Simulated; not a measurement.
# C8H8: geometry at several levels, part 2 of 2

The task, for C8H8: geometry at several levels.

Gaussian bases.

## (5) Relaxation, LDA/def2-SVP

Contents of input.yaml:

```yaml
crystal:
  periodic: [false, false, false]
  atoms:
    - { symbol: C, position_ang: [-0.24638792, 1.76540474, 1.49976868] }
    - { symbol: C, position_ang: [-0.02019816, 0.83027294, 0.52952614] }
    - { symbol: C, position_ang: [0.74509177, 1.20876645, -0.65635877] }
    - { symbol: C, position_ang: [1.00980602, 0.32967308, -1.66637939] }
    - { symbol: C, position_ang: [0.53201416, -1.03653514, -1.59617285] }
    - { symbol: C, position_ang: [-0.18957924, -1.4634447, -0.51910672] }
    - { symbol: C, position_ang: [-0.51473057, -0.58502556, 0.60245719] }
    - { symbol: C, position_ang: [-1.24075416, -1.08360615, 1.64711525] }
    - { symbol: H, position_ang: [-0.81397643, 1.54797939, 2.41598948] }
    - { symbol: H, position_ang: [0.14425865, 2.78776032, 1.38562698] }
    - { symbol: H, position_ang: [1.10879008, 2.24683915, -0.7109044] }
    - { symbol: H, position_ang: [1.58973408, 0.65250655, -2.54454119] }
    - { symbol: H, position_ang: [0.7573528, -1.72855311, -2.42202974] }
    - { symbol: H, position_ang: [-0.55216281, -2.50203, -0.46695172] }
    - { symbol: H, position_ang: [-1.57395269, -2.13230383, 1.63961211] }
    - { symbol: H, position_ang: [-1.51942557, -0.47820414, 2.52159895] }
basis:
  gaussian: { orbitals: def2-SVP }
hamiltonian:
  xc: lda
relax:
  f_tol: 0.004
  max_steps: 150
```

Command:

```
$ dft run input.yaml --threads 4 --pin off --max-ram 10240MiB --backend cpu --events-out ev --progress --plain --runs-dir out
```

Output:

```text
Warning: RAYON_NUM_THREADS=4 ignored (pool sized by the plan → 4); use --threads N
The last accepted step is kept in <dir> (removed where the run ends without a failure and the disk answers)
Engine: dft, x86_64-unknown-linux-gnu
Functional definition: SPW92
  exchange = slater_x
  correlation = pw_c
1728 factors; their error is unknown
mean field evaluation 1: about -8326.3896 eV, gradient 7.0e1 eV
mean field evaluation 2: about -8316.1175 eV, gradient 9.4e1 eV
mean field evaluation 4: about -8340.2351 eV, gradient 1.1e1 eV
mean field evaluation 8: about -8340.5381 eV, gradient 2.7e-1 eV
mean field evaluation 16: about -8340.4368 eV, gradient 2.5e-3 eV
mean field -8340.43684576 eV, -306.5054007304 hartree, gradient 1.6e-5 eV, S^2 0.000000; 0 other end points of the search recorded, 0 dependent functions left out
the calculation of the forces begins
reference -8340.43687822 eV, -306.5054019235 hartree; 28, 28 occupied and 124, 124 virtual orbitals, 1728 factors
relax step   1: F+E_penalty+E_count = -8340.43684576 eV  Δ(F+E_penalty+E_count) = +0.000e0 eV  max|allowed force component| = 5.349e-1 eV/Å  Δτ_max = 0.0000 Å  (34 SCF iters, accepted)
these checks for a lower state are left out or cut short: starts, cluster_reference, orbital_swaps, neighbouring_geometries, increment
1728 factors; their error is unknown
mean field -8340.46069193 eV, -306.5062770612 hartree, gradient 9.8e-6 eV, S^2 0.000000; 0 other end points of the search recorded, 0 dependent functions left out
the calculation of the forces begins
reference -8340.46072418 eV, -306.5062782464 hartree; 28, 28 occupied and 124, 124 virtual orbitals, 1728 factors
relax step   2: F+E_penalty+E_count = -8340.46069193 eV  Δ(F+E_penalty+E_count) = -2.385e-2 eV  max|allowed force component| = 1.501e-1 eV/Å  Δτ_max = 0.0274 Å  (36 SCF iters, accepted)
these checks for a lower state are left out or cut short: starts, cluster_reference, orbital_swaps, neighbouring_geometries, increment
1728 factors; their error is unknown
mean field evaluation 32: about -8340.4619 eV, gradient 4.4e-1 eV
mean field -8340.46233495 eV, -306.5063374409 hartree, gradient 9.7e-6 eV, S^2 0.000000; 0 other end points of the search recorded, 0 dependent functions left out
the calculation of the forces begins
reference -8340.46236713 eV, -306.5063386237 hartree; 28, 28 occupied and 124, 124 virtual orbitals, 1728 factors
relax step   3: F+E_penalty+E_count = -8340.46233495 eV  Δ(F+E_penalty+E_count) = -1.643e-3 eV  max|allowed force component| = 1.743e-2 eV/Å  Δτ_max = 0.0055 Å  (37 SCF iters, accepted)
these checks for a lower state are left out or cut short: starts, cluster_reference, orbital_swaps, neighbouring_geometries, increment
1728 factors; their error is unknown
mean field -8340.46234482 eV, -306.5063378038 hartree, gradient 9.7e-6 eV, S^2 0.000000; 0 other end points of the search recorded, 0 dependent functions left out
the calculation of the forces begins
reference -8340.46237701 eV, -306.5063389868 hartree; 28, 28 occupied and 124, 124 virtual orbitals, 1728 factors
relax step   4: F+E_penalty+E_count = -8340.46234482 eV  Δ(F+E_penalty+E_count) = -9.875e-6 eV  max|allowed force component| = 9.131e-3 eV/Å  Δτ_max = 0.0014 Å  (37 SCF iters, accepted)
these checks for a lower state are left out or cut short: starts, cluster_reference, orbital_swaps, neighbouring_geometries, increment
1728 factors; their error is unknown
mean field -8340.46235056 eV, -306.5063380148 hartree, gradient 9.7e-6 eV, S^2 0.000000; 0 other end points of the search recorded, 0 dependent functions left out
the calculation of the forces begins
reference -8340.46238275 eV, -306.5063391977 hartree; 28, 28 occupied and 124, 124 virtual orbitals, 1728 factors
relax step   5: F+E_penalty+E_count = -8340.46235056 eV  Δ(F+E_penalty+E_count) = -5.741e-6 eV  max|allowed force component| = 2.152e-3 eV/Å  Δτ_max = 0.0007 Å  (37 SCF iters, accepted)
1728 factors; their error is unknown
mean field evaluation 64: about -8340.5631 eV, gradient 2.9e-1 eV
mean field -8340.46235056 eV, -306.5063380148 hartree, gradient 9.7e-6 eV, S^2 0.000000; 1 other end points of the search recorded, 0 dependent functions left out
the calculation of the forces begins
reference -8340.46238275 eV, -306.5063391977 hartree; 28, 28 occupied and 124, 124 virtual orbitals, 1728 factors
Total energy: -8340.46238275 eV, -306.5063391977 hartree
Atom 0 at    -0.247929     1.747106     1.489583 Å, force     0.000141    -0.000452     0.000062 eV/Å
Atom 1 at    -0.019635     0.821454     0.523267 Å, force    -0.000188    -0.000603    -0.000606 eV/Å
Atom 2 at     0.739450     1.199618    -0.649822 Å, force    -0.000317     0.002152     0.001030 eV/Å
Atom 3 at     1.003050     0.326737    -1.654636 Å, force     0.000214    -0.001726    -0.000289 eV/Å
Atom 4 at     0.528129    -1.028720    -1.585402 Å, force     0.000350     0.001467    -0.000918 eV/Å
Atom 5 at    -0.189325    -1.451828    -0.514282 Å, force    -0.000892    -0.001596     0.001570 eV/Å
Atom 6 at    -0.509042    -0.579076     0.595421 Å, force     0.000652     0.000388    -0.000425 eV/Å
Atom 7 at    -1.229239    -1.069882     1.636163 Å, force    -0.000009     0.000400    -0.000193 eV/Å
Atom 8 at    -0.819782     1.518196     2.404578 Å, force    -0.000238     0.000284    -0.000129 eV/Å
Atom 9 at     0.142758     2.772691     1.377852 Å, force     0.000216     0.000168     0.000064 eV/Å
Atom 10 at     1.102576     2.241651    -0.699825 Å, force    -0.000137    -0.000308    -0.000405 eV/Å
Atom 11 at     1.584992     0.652361    -2.533856 Å, force     0.000089    -0.000355     0.000353 eV/Å
Atom 12 at     0.752518    -1.724015    -2.412403 Å, force    -0.000267     0.000436     0.000014 eV/Å
Atom 13 at    -0.555546    -2.492442    -0.457736 Å, force     0.000440     0.000168    -0.000235 eV/Å
Atom 14 at    -1.564727    -2.120771     1.631142 Å, force    -0.000248    -0.000158    -0.000085 eV/Å
Atom 15 at    -1.502368    -0.453580     2.509206 Å, force     0.000191    -0.000264     0.000192 eV/Å
Dipole moment:     0.005356    -0.002455    -0.011323 e Å
```

Wall time 3.2 s (4 threads of AMD EPYC 9R45 (Zen 5), shared host); peak memory 0.22 GiB.

The steps of the relaxation:

```csv
step,energy from step 1 (eV),largest force component (eV/Å)
1,0.0000,0.5349
2,-0.0238,0.1501
3,-0.0255,0.0174
4,-0.0255,0.0091
5,-0.0255,0.0022
```

Step 1 is the start.

Before: Bond lengths (14 of 16 bonds, heavy atoms first): C1–C2 1.366 Å, C2–C3 1.461 Å, C3–C4 1.365 Å, C4–C5 1.449 Å, C5–C6 1.365 Å, C2–C7 1.501 Å, C6–C7 1.461 Å, C7–C8 1.366 Å, C1–H9 1.099 Å, C1–H10 1.100 Å, C3–H11 1.101 Å, C4–H12 1.101 Å, C5–H13 1.101 Å, C6–H14 1.101 Å. Angles (14 of 24 angles, heavy atoms first): C1–C2–C3 119.1°, C1–C2–C7 123.8°, C3–C2–C7 117.1°, C2–C3–C4 122.4°, C3–C4–C5 120.5°, C4–C5–C6 120.5°, C5–C6–C7 122.4°, C2–C7–C6 117.1°, C2–C7–C8 123.8°, C6–C7–C8 119.1°, C2–C1–H9 122.8°, C2–C1–H10 120.2°, C2–C3–H11 117.2°, C4–C3–H11 120.4°.

After: Bond lengths (14 of 16 bonds, heavy atoms first): C1–C2 1.357 Å, C2–C3 1.448 Å, C3–C4 1.357 Å, C4–C5 1.438 Å, C5–C6 1.357 Å, C2–C7 1.485 Å, C6–C7 1.448 Å, C7–C8 1.357 Å, C1–H9 1.103 Å, C1–H10 1.103 Å, C3–H11 1.105 Å, C4–H12 1.104 Å, C5–H13 1.104 Å, C6–H14 1.105 Å. Angles (14 of 24 angles, heavy atoms first): C1–C2–C3 119.1°, C1–C2–C7 123.6°, C3–C2–C7 117.3°, C2–C3–C4 122.3°, C3–C4–C5 120.4°, C4–C5–C6 120.4°, C5–C6–C7 122.3°, C2–C7–C6 117.3°, C2–C7–C8 123.6°, C6–C7–C8 119.1°, C2–C1–H9 122.4°, C2–C1–H10 120.2°, C2–C3–H11 117.1°, C4–C3–H11 120.6°.

## (6) Relaxation, PBE-D4/def2-SVP

input.yaml, as its differences from that of step 5:

```diff
@@ -22,3 +22,4 @@
 hamiltonian:
-  xc: lda
+  xc: pbe
+  dispersion: d4
 relax:
```

Command:

```
$ dft run input.yaml --threads 4 --pin off --max-ram 10240MiB --backend cpu --events-out ev --progress --plain --runs-dir out
```

Output, shortened:

```text
Warning: RAYON_NUM_THREADS=4 ignored (pool sized by the plan → 4); use --threads N
[...]
[... 1 set-up line as earlier in the session ...]
[...]
1728 factors; their error is unknown
[...]
mean field -8407.62875702 eV, -308.9746579252 hartree, gradient 4.0e-5 eV, S^2 0.000000; 0 other end points of the search recorded, 0 dependent functions left out
[...]
reference -8407.62879196 eV, -308.9746592091 hartree; 28, 28 occupied and 124, 124 virtual orbitals, 1728 factors
relax step   1: F+E_penalty+E_count = -8408.07686640 eV  Δ(F+E_penalty+E_count) = +0.000e0 eV  max|allowed force component| = 1.517e-2 eV/Å  Δτ_max = 0.0000 Å  (34 SCF iters, accepted)
[...]
relax step   2: F+E_penalty+E_count = -8408.07687290 eV  Δ(F+E_penalty+E_count) = -6.495e-6 eV  max|allowed force component| = 6.351e-3 eV/Å  Δτ_max = 0.0007 Å  (37 SCF iters, accepted)
[...]
Atom 6 at    -0.514706    -0.584968     0.602610 Å, force    -0.001387     0.000523    -0.000263 eV/Å
Atom 7 at    -1.240748    -1.083941     1.647152 Å, force     0.000865     0.000082    -0.000466 eV/Å
Atom 8 at    -0.813840     1.548853     2.416005 Å, force    -0.000177    -0.000067     0.000386 eV/Å
Atom 9 at     0.144290     2.788074     1.385303 Å, force     0.000279    -0.000113     0.000106 eV/Å
Atom 10 at     1.109018     2.246757    -0.711126 Å, force    -0.000152     0.000183    -0.000007 eV/Å
Atom 11 at     1.590066     0.652844    -2.544154 Å, force     0.000214    -0.000154    -0.000144 eV/Å
Atom 12 at     0.756797    -1.728788    -2.421937 Å, force    -0.000008     0.000060    -0.000295 eV/Å
Atom 13 at    -0.552131    -2.502067    -0.467275 Å, force     0.000085    -0.000151     0.000177 eV/Å
Atom 14 at    -1.573794    -2.132706     1.639504 Å, force    -0.000131     0.000058    -0.000126 eV/Å
Atom 15 at    -1.519671    -0.479030     2.521802 Å, force    -0.000076     0.000195     0.000377 eV/Å
Dipole moment:     0.003176    -0.001458    -0.006755 e Å
```

It took 3.3 s on 4 threads of AMD EPYC 9R45 (Zen 5), shared host; peak memory 0.23 GiB.

The steps of the relaxation:

| step | E - E(step 1) (eV) | largest force component (eV/Å) |
| --- | --- | --- |
| 1 | 0.0000 | 0.0152 |
| 2 | 0.0000 | 0.0064 |
| 3 | 0.0000 | 0.0014 |

Step 1 is the start.

Before: Bond lengths (14 of 16 bonds, heavy atoms first): C1–C2 1.366 Å, C2–C3 1.461 Å, C3–C4 1.365 Å, C4–C5 1.449 Å, C5–C6 1.365 Å, C2–C7 1.501 Å, C6–C7 1.461 Å, C7–C8 1.366 Å, C1–H9 1.099 Å, C1–H10 1.100 Å, C3–H11 1.101 Å, C4–H12 1.101 Å, C5–H13 1.101 Å, C6–H14 1.101 Å. Angles (14 of 24 angles, heavy atoms first): C1–C2–C3 119.1°, C1–C2–C7 123.8°, C3–C2–C7 117.1°, C2–C3–C4 122.4°, C3–C4–C5 120.5°, C4–C5–C6 120.5°, C5–C6–C7 122.4°, C2–C7–C6 117.1°, C2–C7–C8 123.8°, C6–C7–C8 119.1°, C2–C1–H9 122.8°, C2–C1–H10 120.2°, C2–C3–H11 117.2°, C4–C3–H11 120.4°.

After: Bond lengths (14 of 16 bonds, heavy atoms first): C1–C2 1.366 Å, C2–C3 1.461 Å, C3–C4 1.365 Å, C4–C5 1.449 Å, C5–C6 1.365 Å, C2–C7 1.501 Å, C6–C7 1.461 Å, C7–C8 1.366 Å, C1–H9 1.099 Å, C1–H10 1.100 Å, C3–H11 1.101 Å, C4–H12 1.101 Å, C5–H13 1.101 Å, C6–H14 1.101 Å. Angles (14 of 24 angles, heavy atoms first): C1–C2–C3 119.0°, C1–C2–C7 123.8°, C3–C2–C7 117.1°, C2–C3–C4 122.4°, C3–C4–C5 120.5°, C4–C5–C6 120.5°, C5–C6–C7 122.4°, C2–C7–C6 117.1°, C2–C7–C8 123.8°, C6–C7–C8 119.0°, C2–C1–H9 122.8°, C2–C1–H10 120.2°, C2–C3–H11 117.2°, C4–C3–H11 120.4°.

## (7) Geometries side by side

| level | C1–C2 (Å) | C2–C3 (Å) | C2–C7 (Å) | rotational constants (MHz) | dipole (D) | CPU time |
| --- | --- | --- | --- | --- | --- | --- |
| HF/STO-3G | 1.3237 | 1.4909 | 1.5095 | 3165.1, 2386.1, 1360.5 | 0.06 | 8.4 s |
| HF/6-31G* | 1.3305 | 1.4732 | 1.5003 | 3173.1, 2409, 1369.4 | 0.09 | 22 s |
| LDA/def2-SVP | 1.3575 | 1.4475 | 1.4853 | 3192.4, 2382.6, 1364.3 | 0.06 | 11 s |
| PBE-D4/def2-SVP | 1.3664 | 1.4614 | 1.5009 | 3135.9, 2350.2, 1343.4 | 0.04 | 12 s |

Constants are for the commonest isotopes at the equilibrium geometry; times are CPU times of the relaxations.

## (8) Results

What follows sums up all 2 parts.

| quantity | value |
| --- | --- |
| C1–C2 at PBE-D4/def2-SVP | 1.366 Å |
| C2–C3 at PBE-D4/def2-SVP | 1.461 Å |
| C2–C7 at PBE-D4/def2-SVP | 1.501 Å |

**Reading.** The C1–C2 distance spreads over 0.043 Å, from HF/STO-3G (shortest) to PBE-D4/def2-SVP.
